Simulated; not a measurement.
# CrBrO: the cost of one run

Program: an electronic-structure code. Level of theory: reference: DFT r2SCAN+U, plane waves, PAW, scalar-relativistic, collinear spin. These are calculated values, not measurements.

1 further run of the same task is left out (it didn't finish).

## (1) The starting structure

It takes space group P1 (No. 1, triclinic). Conventional cell: a = 3.120 Å, b = 3.737 Å, c = 8.073 Å, α = 90.86°, β = 90.65°, γ = 90.41°. Around Cr (site symmetry 1) lie 4 O at 1.94 to 2.21 Å and 2 Br at 2.22 to 2.27 Å. Around Cr (site symmetry 1) lie 4 O at 1.65 to 2.25 Å and 2 Br at 2.09 to 2.32 Å. O (site symmetry 1) has 4 Cr at 1.65 to 2.25 Å as nearest neighbours. Around O (site symmetry 1) lie 4 Cr at 1.94 to 2.19 Å. Br (site symmetry 1) is surrounded by 2 Cr at 2.22 to 2.27 Å. Around Br (site symmetry 1) lie 2 Cr at 2.09 to 2.32 Å.

As a file:

```xyz
6
Lattice="3.7373 0.0135 0.0280 0.0113 3.1202 -0.0178 0.0606 -0.0460 8.0725" Properties=species:S:1:pos:R:3 pbc="T T T"
Cr    0.8136    0.6835    0.9433
Cr    2.4528    2.2570    7.1067
O     0.8961    2.3669    7.6384
O     2.7068    0.6056    0.3850
Br    0.8870    2.2137    2.5436
Br    2.7766    0.8501    5.5991
```

## (2) Baseline

input.yaml

```yaml
crystal:
  lattice:
    - [3.737282, 0.013479, 0.027999]
    - [0.011277, 3.120218, -0.017775]
    - [0.060593, -0.045977, 8.072519]
  atoms:
    - { symbol: Cr, position: [0.215152, 0.219855, 0.116585], spin: 2.5 }
    - { symbol: Cr, position: [0.639817, 0.733552, 0.879754], spin: 2.1 }
    - { symbol: O, position: [0.222087, 0.771576, 0.947152] }
    - { symbol: O, position: [0.722965, 0.191644, 0.045606] }
    - { symbol: Br, position: [0.230052, 0.713127, 0.315869] }
    - { symbol: Br, position: [0.730884, 0.279483, 0.691676] }
kpoints:
  mp_grid: { grid: [5, 6, 3], shift: [0.5, 0.0, 0.0] }
magnetization:
  spin_polarized: true
scf:
  occupations: { method: gaussian, width: 0.019 }
hamiltonian:
  pseudopotentials: { kind: paw }
  xc: r2scan
  hubbard:
    projectors: all-electron-ortho-atomic
    sites: [{ species: Cr, l: d, u_eff: 6.86 }]
basis:
  ecutwfc: 500
output:
  forces: true
  stress: true
  eigenvalues: true
  write_density: true
  write_potential: true
  elf: true
  volumetric_format: npy
```

Launch:

```
$ dft run input.yaml --threads 1 --pin off --max-ram 2560MiB --backend cpu --events-out ev --progress --plain --runs-dir out
```

What time and memory should one allow on 1 thread of Arm Neoverse N1, shared host?

About 6.8 min, with a peak of 0.78 GiB.
